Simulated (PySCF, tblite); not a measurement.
# C₃H₁₂Ge₂P−: geometry, infrared bands and NMR shifts

Aim: predict the infrared bands and NMR shifts of C₃H₁₂Ge₂P− (`[CH3][Ge]([CH3])([CH3])[P-][GeH3]`).

Programs: tblite 0.8.0 and PySCF 2.14.0, with density-fitted response routines of our own. Each step states its level of theory. These are calculated values for one molecule in the gas phase, unless marked as measured. Atoms are numbered from 0 throughout.

## Step 1: Starting geometry

18 atoms, charge -1, multiplicity 1; geometry from: force field or distance geometry start.

Bonds of the start (Å): C0–Ge1 1.94, Ge1–C2 1.93, Ge1–C3 1.95, Ge1–P4 2.25, P4–Ge5 2.24, C0–H6 1.12, C0–H7 1.12, C0–H8 1.11, C2–H9 1.10, C2–H10 1.11, C2–H11 1.12, C3–H12 1.11, C3–H13 1.10, C3–H14 1.12, Ge5–H15 1.53, Ge5–H16 1.55, Ge5–H17 1.56.

## Step 2: Optimising the geometry with GFN2-xTB

The job: settings as JSON, then the geometry in Å.

```
{"job": {"kind": "relax", "xc": "GFN2-xTB", "basis": "xTB"}, "charge": -1, "multiplicity": 1}
C     -1.659300    -1.270600     1.461400
Ge    -0.480100    -0.266700     0.285800
C     -0.884800    -0.675300    -1.556100
C     -0.698400     1.641100     0.601500
P      1.643800    -0.851600     0.725900
Ge     2.990700     0.310900    -0.640600
H     -2.716900    -0.975400     1.246300
H     -1.420300    -1.032500     2.524400
H     -1.533700    -2.357500     1.281700
H     -0.220200    -0.097400    -2.218200
H     -0.760500    -1.759000    -1.743900
H     -1.949600    -0.392400    -1.767700
H     -1.754200     1.922400     0.414800
H     -0.016300     2.198600    -0.064900
H     -0.452300     1.873000     1.668100
H      2.637200    -0.009800    -2.099400
H      2.797600     1.830500    -0.378500
H      4.468800    -0.082200    -0.358800
```

Command:

```console
OMP_NUM_THREADS=1 python probes_run.py task.json out
```

The driver reads the jobs from task.json and runs them one after another.

What it wrote:

```text
step      E/eV     max force
  0    -519.51032    1.939
  1    -519.73149    1.293
  2    -519.90690    1.328
  3    -520.00333    1.158
  4    -520.14910    0.545
  5    -520.17770    0.329
  6    -520.18911    0.231
  7    -520.19729    0.219
  8    -520.20464    0.250
  9    -520.20951    0.190
 10    -520.21233    0.124
 11    -520.21419    0.131
 12    -520.21597    0.134
 13    -520.21760    0.147
 14    -520.21907    0.105
 15    -520.22047    0.113
 16    -520.22201    0.124
 17    -520.22393    0.141
 18    -520.22640    0.166
 19    -520.22886    0.135
 20    -520.23055    0.077
 21    -520.23155    0.068
 22    -520.23230    0.078
 23    -520.23307    0.081
 24    -520.23395    0.101
 25    -520.23469    0.086
 26    -520.23514    0.044
 27    -520.23538    0.034
 28    -520.23555    0.033
 29    -520.23567    0.038
 30    -520.23574    0.025
 31    -520.23579    0.017
 32    -520.23584    0.019
 33    -520.23592    0.035
 34    -520.23604    0.043
 35    -520.23616    0.034
 36    -520.23626    0.019
 37    -520.23631    0.022
 38    -520.23635    0.025
 39    -520.23639    0.021
 40    -520.23644    0.019
 41    -520.23650    0.023
 42    -520.23658    0.029
 43    -520.23670    0.041
 44    -520.23684    0.040
 45    -520.23695    0.025
 46    -520.23701    0.015
 47    -520.23704    0.014
 48    -520.23708    0.014
 49    -520.23711    0.017
 50    -520.23715    0.019
 51    -520.23719    0.018
 52    -520.23723    0.016
 53    -520.23725    0.012
 54    -520.23727    0.013
 55    -520.23729    0.014
 56    -520.23732    0.014
 57    -520.23734    0.014
 58    -520.23736    0.015
 59    -520.23740    0.020
 60    -520.23745    0.030
 61    -520.23751    0.030
 62    -520.23756    0.017
 63    -520.23758    0.009
```

Along the way: (not every step is listed)

| step | energy from step 0 (eV) | largest force (eV/Å) |
| --- | --- | --- |
| 0 | 0.0000 | 1.9393 |
| 1 | -0.2212 | 1.2926 |
| 2 | -0.3966 | 1.3284 |
| 3 | -0.4930 | 1.1581 |
| 4 | -0.6388 | 0.5451 |
| 5 | -0.6674 | 0.3289 |
| 6 | -0.6788 | 0.2308 |
| 7 | -0.6870 | 0.2195 |
| 8 | -0.6943 | 0.2498 |
| 13 | -0.7073 | 0.1466 |
| 18 | -0.7161 | 0.1662 |
| 23 | -0.7228 | 0.0811 |
| 28 | -0.7252 | 0.0327 |
| 33 | -0.7256 | 0.0352 |
| 38 | -0.7260 | 0.0255 |
| 43 | -0.7264 | 0.0413 |
| 48 | -0.7268 | 0.0142 |
| 53 | -0.7269 | 0.0122 |
| 58 | -0.7270 | 0.0154 |
| 59 | -0.7271 | 0.0205 |
| 60 | -0.7271 | 0.0295 |
| 61 | -0.7272 | 0.0299 |
| 62 | -0.7272 | 0.0168 |
| 63 | -0.7273 | 0.0091 |

Close pairs (by a distance rule), those that changed most:

| bond | before (Å) | after (Å) | change (Å) |
| --- | --- | --- | --- |
| Ge1–C2 | 1.930 | 2.018 | +0.088 |
| Ge1–C3 | 1.946 | 2.018 | +0.072 |
| C0–Ge1 | 1.944 | 2.010 | +0.065 |
| C2–H11 | 1.122 | 1.087 | -0.035 |
| C3–H14 | 1.119 | 1.087 | -0.032 |
| C0–H6 | 1.119 | 1.087 | -0.032 |
| Ge1–P4 | 2.246 | 2.277 | +0.030 |
| C0–H7 | 1.115 | 1.086 | -0.029 |

The next job starts from the end point, and lists it.

## Step 3: Infrared spectrum with GFN2-xTB

The job: settings as JSON, then the geometry in Å.

```
{"job": {"kind": "ir", "xc": "GFN2-xTB", "basis": "xTB"}, "charge": -1, "multiplicity": 1}
C     -1.668710    -1.255204     1.452539
Ge    -0.256322    -0.341633     0.352696
C     -0.856651    -0.662950    -1.547004
C     -0.663150     1.619559     0.597553
P      1.821165    -1.067551     0.936818
Ge     2.837300     0.250744    -0.556561
H     -2.657694    -0.904616     1.168236
H     -1.529693    -1.055571     2.511205
H     -1.637692    -2.332057     1.313202
H     -0.222239    -0.118109    -2.241424
H     -0.800050    -1.718162    -1.801202
H     -1.882494    -0.330687    -1.684321
H     -1.699618     1.828526     0.345293
H     -0.024444     2.221166    -0.044022
H     -0.490109     1.928772     1.625016
H      2.606541     0.085937    -2.072295
H      2.753801     1.788259    -0.469364
H      4.361300     0.069893    -0.504687
```

What it wrote:

```text
mode    cm-1     km/mol
  1      20.8      1.53
  2      77.4      0.07
  3      79.2      0.08
  4      93.2      0.24
  5     102.2      0.06
  6     104.3      0.28
  7     123.0      4.51
  8     127.8      1.15
  9     163.5      2.13
 10     165.9      1.87
 11     175.3     12.79
 12     350.3      0.52
 13     395.1     24.27
 14     414.3     81.28
 15     456.3     57.14
 16     505.7    111.71
 17     524.9     71.98
 18     538.1     65.74
 19     679.4      0.01
 20     713.2     31.81
 21     715.3      6.78
 22     769.2     60.27
 23     775.2    134.35
 24     775.8    213.95
 25     834.1   1274.50
 26     872.5    189.60
 27     892.4    185.17
 28    1301.3      0.05
 29    1303.3      0.16
 30    1311.4      1.05
 31    1481.5      0.61
 32    1487.2      0.62
 33    1490.2      0.05
 34    1492.9      1.18
 35    1493.5      1.01
 36    1500.7      3.58
 37    1598.2    576.59
 38    1670.8    797.43
 39    1741.7    780.87
 40    2995.8      2.30
 41    2996.0      2.92
 42    3003.2      4.69
 43    3003.9    203.11
 44    3009.9     57.15
 45    3010.6     13.82
 46    3011.1     78.60
 47    3014.5    125.45
 48    3018.1     46.52
```

Which atoms move in the most intense modes:

| cm⁻¹ | km/mol | atoms |
| --- | --- | --- |
| 776 | 213.9 | H6 18 %, H13 14 %, H9 14 % |
| 834 | 1274.5 | H17 39 %, H16 27 %, H15 27 % |
| 872 | 189.6 | H17 53 %, H16 23 %, H15 23 % |
| 892 | 185.2 | H15 43 %, H16 43 %, H17 12 % |
| 1598 | 576.6 | H16 41 %, H15 40 %, H17 18 % |
| 1671 | 797.4 | H15 50 %, H16 49 % |
| 1742 | 780.9 | H17 81 % |
| 3004 | 203.1 | H12 32 %, H11 31 %, H6 26 % |

## Step 4: Nuclear shieldings: PBE0/pcSseg-1

Same as in step 3 but for these lines:

```diff
@@ -1,2 +1,2 @@
-{"job": {"kind": "ir", "xc": "GFN2-xTB", "basis": "xTB"}, "charge": -1, "multiplicity": 1}
+{"job": {"kind": "nmr", "xc": "PBE0", "basis": "pcSseg-1"}, "charge": -1, "multiplicity": 1}
 C     -1.668710    -1.255204     1.452539
```

Method: GIAO PBE0/pcSseg-1 NMR shielding, non-relativistic, gas phase.

What it wrote:

```text
coarse grid: 66448 points
cycle   1  E = -4615.5304729937  dE = -1.305e+00  |g| = 1.291e+00  |ddm| = 3.935e+00
cycle   2  E = -4615.4695197490  dE =  6.095e-02  |g| = 1.324e+00  |ddm| = 1.895e+00
cycle   3  E = -4615.6938665789  dE = -2.243e-01  |g| = 1.425e-01  |ddm| = 1.232e+00
cycle   4  E = -4615.6977099019  dE = -3.843e-03  |g| = 5.982e-02  |ddm| = 2.888e-01
cycle   5  E = -4615.6989192844  dE = -1.209e-03  |g| = 1.143e-02  |ddm| = 1.087e-01
cycle   6  E = -4615.6989509301  dE = -3.165e-05  |g| = 2.520e-03  |ddm| = 1.622e-02
cycle   7  E = -4615.6989528582  dE = -1.928e-06  |g| = 6.683e-04  |ddm| = 4.030e-03
final grid: 136096 points
cycle   8  E = -4615.6989577967  dE = -2.278e-08  |g| = 8.319e-04  |ddm| = 3.046e-03
cycle   9  E = -4615.6989576395  dE =  1.572e-07  |g| = 1.154e-03  |ddm| = 2.774e-03
cycle  10  E = -4615.6989579485  dE = -3.090e-07  |g| = 8.021e-05  |ddm| = 1.719e-03
cycle  11  E = -4615.6989579501  dE = -1.529e-09  |g| = 1.146e-05  |ddm| = 1.126e-04
cycle  12  E = -4615.6989579501  dE = -2.274e-11  |g| = 4.353e-06  |ddm| = 1.731e-05
converged SCF energy = -4615.6989579501

GIAO shielding tensors (ppm)
atom      isotropic    diamagn.    paramagn.     s11        s22        s33       span
  0 C      180.558     250.590     -70.032    171.708    174.833    195.132     23.424
  1 Ge    1317.051    2756.494   -1439.443   1187.055   1276.766   1487.333    300.277
  2 C      181.898     251.972     -70.073    163.968    187.347    194.379     30.411
  3 C      181.889     252.003     -70.115    163.971    187.332    194.363     30.393
  4 P      682.911     968.535    -285.625    601.012    711.743    735.977    134.965
  5 Ge    1580.165    2755.738   -1175.573   1400.250   1524.745   1815.501    415.251
  6 H       32.068      31.736       0.333     27.069     29.317     39.818     12.749
  7 H       31.753      30.988       0.765     26.916     29.186     39.157     12.241
  8 H       31.752      30.954       0.799     26.914     29.185     39.157     12.243
  9 H       30.899      32.986      -2.087     24.718     30.873     37.108     12.390
 10 H       32.175      31.833       0.343     28.137     28.909     39.480     11.343
 11 H       32.200      32.651      -0.451     27.199     29.439     39.961     12.762
 12 H       32.199      32.676      -0.477     27.200     29.437     39.960     12.760
 13 H       30.903      33.010      -2.108     24.726     30.872     37.110     12.384
 14 H       32.174      31.888       0.286     28.135     28.909     39.479     11.343
 15 H       27.494      30.315      -2.822     20.184     23.089     39.207     19.023
 16 H       27.492      30.321      -2.829     20.185     23.081     39.210     19.025
 17 H       28.031      29.476      -1.446     21.318     21.923     40.851     19.533
```

Wall time 2.4 min (1 thread, shared host).

Shifts follow as δ = σ(reference) − σ, with reference shieldings (ppm) from runs at the same level and on the same kind of geometry: ¹H TMS 31.72, ¹³C TMS 186.9, ³¹P H3PO4 318.4, ⁷³Ge GeMe4 1331. The references are single molecules in the gas phase, so shifts against H2O, NH3, PH3, H3PO4 or CFCl3 are not on the usual liquid scales and can be off by tens of ppm. Atoms listed in one row are averaged.

| atoms | environment | σ (ppm) | δ (ppm) |
| --- | --- | --- | --- |
| C0, C2, C3 | methyl carbon bonded to Ge | 181.4 | 5.5 |
| H15, H16, H17 | hydrogen on a germanium bonded to P | 27.67 | 4.04 |
| H6, H7, H8, H9, H10 and 4 more | hydrogen on a methyl carbon bonded to Ge | 31.79 | -0.07 |
| Ge1 | germanium bonded to 3 C, P | 1317 | 14 |
| Ge5 | germanium bonded to P, 3 H | 1580 | -249 |
| P4 | phosphorus bonded to 2 Ge | 682.9 | -364.5 |

The run also stored atomic charges by several schemes (e):

| atoms | Mulliken | IAO | Hirshfeld | ESP fit |
| --- | --- | --- | --- | --- |
| C0, C2, C3 | -0.52 | -0.69 | -0.23 | -0.55 |
| Ge1 | 0.34 | 0.74 | 0.30 | 0.76 |
| P4 | -0.39 | -0.66 | -0.45 | -0.76 |
| Ge5 | 0.00 | 0.24 | 0.11 | 0.22 |

Mayer bond orders: C0–Ge1 0.96, Ge1–C2 0.93, Ge1–C3 0.93, Ge1–P4 1.20, P4–Ge5 1.18.

Orbitals, density, ELF and potential are computed afterwards from the orbital file.

Frontier orbitals at PBE0/pcSseg-1, with the share of their density that lies nearest to each atom:

| orbital | energy (eV) | lies on |
| --- | --- | --- |
| HOMO | -0.55 | P4 77 % |
| LUMO | 4.61 | H6, H11, H12 about 13 % each; 6 H atoms about 7 % each |

ELF in a plane through or near 4 of the atoms.

Values, 10 rows by 14 columns:
```
0.00 0.00 0.00 0.00 0.00 0.00 0.00 0.00 0.00 0.00 0.00 0.00 0.00 0.00
0.00 0.00 0.00 0.00 0.00 0.00 0.00 0.01 0.00 0.00 0.00 0.00 0.00 0.00
0.00 0.00 0.00 0.00 0.00 0.00 0.12 0.25 0.12 0.02 0.00 0.00 0.00 0.00
0.00 0.00 0.00 0.61 0.49 0.01 0.99 0.67 0.96 0.62 0.00 0.00 0.00 0.00
0.00 0.00 0.01 0.61 0.67 0.01 0.83 0.48 0.89 0.21 0.00 0.00 0.00 0.00
0.00 0.00 0.00 0.08 0.12 0.01 0.03 0.11 0.09 0.01 0.00 0.00 0.00 0.00
0.00 0.00 0.02 0.85 0.83 0.01 0.99 0.65 0.99 0.66 0.00 0.00 0.00 0.00
0.00 0.00 0.00 0.07 0.05 0.01 0.77 0.39 0.36 0.11 0.00 0.00 0.00 0.00
0.00 0.00 0.00 0.00 0.00 0.00 0.02 0.10 0.06 0.00 0.00 0.00 0.00 0.00
0.00 0.00 0.00 0.00 0.00 0.00 0.00 0.00 0.00 0.00 0.00 0.00 0.00 0.00
```
The map spans 13.5 Å across and 10.2 Å up, centred on the molecule. Atoms in the plane (x, y in Å): H9 (-0.5, -1.6), H11 (1.2, -1.5), H12 (1.2, 1.5), H13 (-0.5, 1.6).

On the surface of density 0.002 e/bohr³ the electrostatic potential runs from -5.33 V near P4 to -2.53 V near H6.

## Step 5: What came out

| quantity | value |
| --- | --- |
| strongest single infrared mode (GFN2-xTB) | 834 cm⁻¹, 1274 km/mol |
| zero-point energy (GFN2-xTB) | 80.6 kcal/mol |
| ¹³C shifts against TMS (PBE0/pcSseg-1, means over atoms taken as alike) | 5.5 ppm |
| ¹H shifts against TMS (PBE0/pcSseg-1, means over atoms taken as alike) | 4.04, -0.07 ppm |
| ⁷³Ge shifts against GeMe4 (PBE0/pcSseg-1) | 14, -249 ppm |
| ³¹P shifts against H3PO4 (PBE0/pcSseg-1) | -364.5 ppm |

What this shows: Relaxing lowered the energy by 0.727 eV in 63 steps; the close pair that moved most is Ge1–C2, from 1.930 to 2.018 Å. All 48 modes are real, so the xTB geometry is a minimum. The strongest single mode, at 834 cm⁻¹, has its largest shares on H17, H16 and H15 (the list is cut at 3 atoms). Unscaled tight-binding wavenumbers are off by several per cent, some by more. Its intensities can rank the bands wrongly. At PBE0/pcSseg-1: The widest tensor belongs to Ge5: span 415 ppm, with a paramagnetic part of -1176 ppm. Spin-orbit coupling is left out, which matters for shieldings and couplings at and beside the heavy atoms.
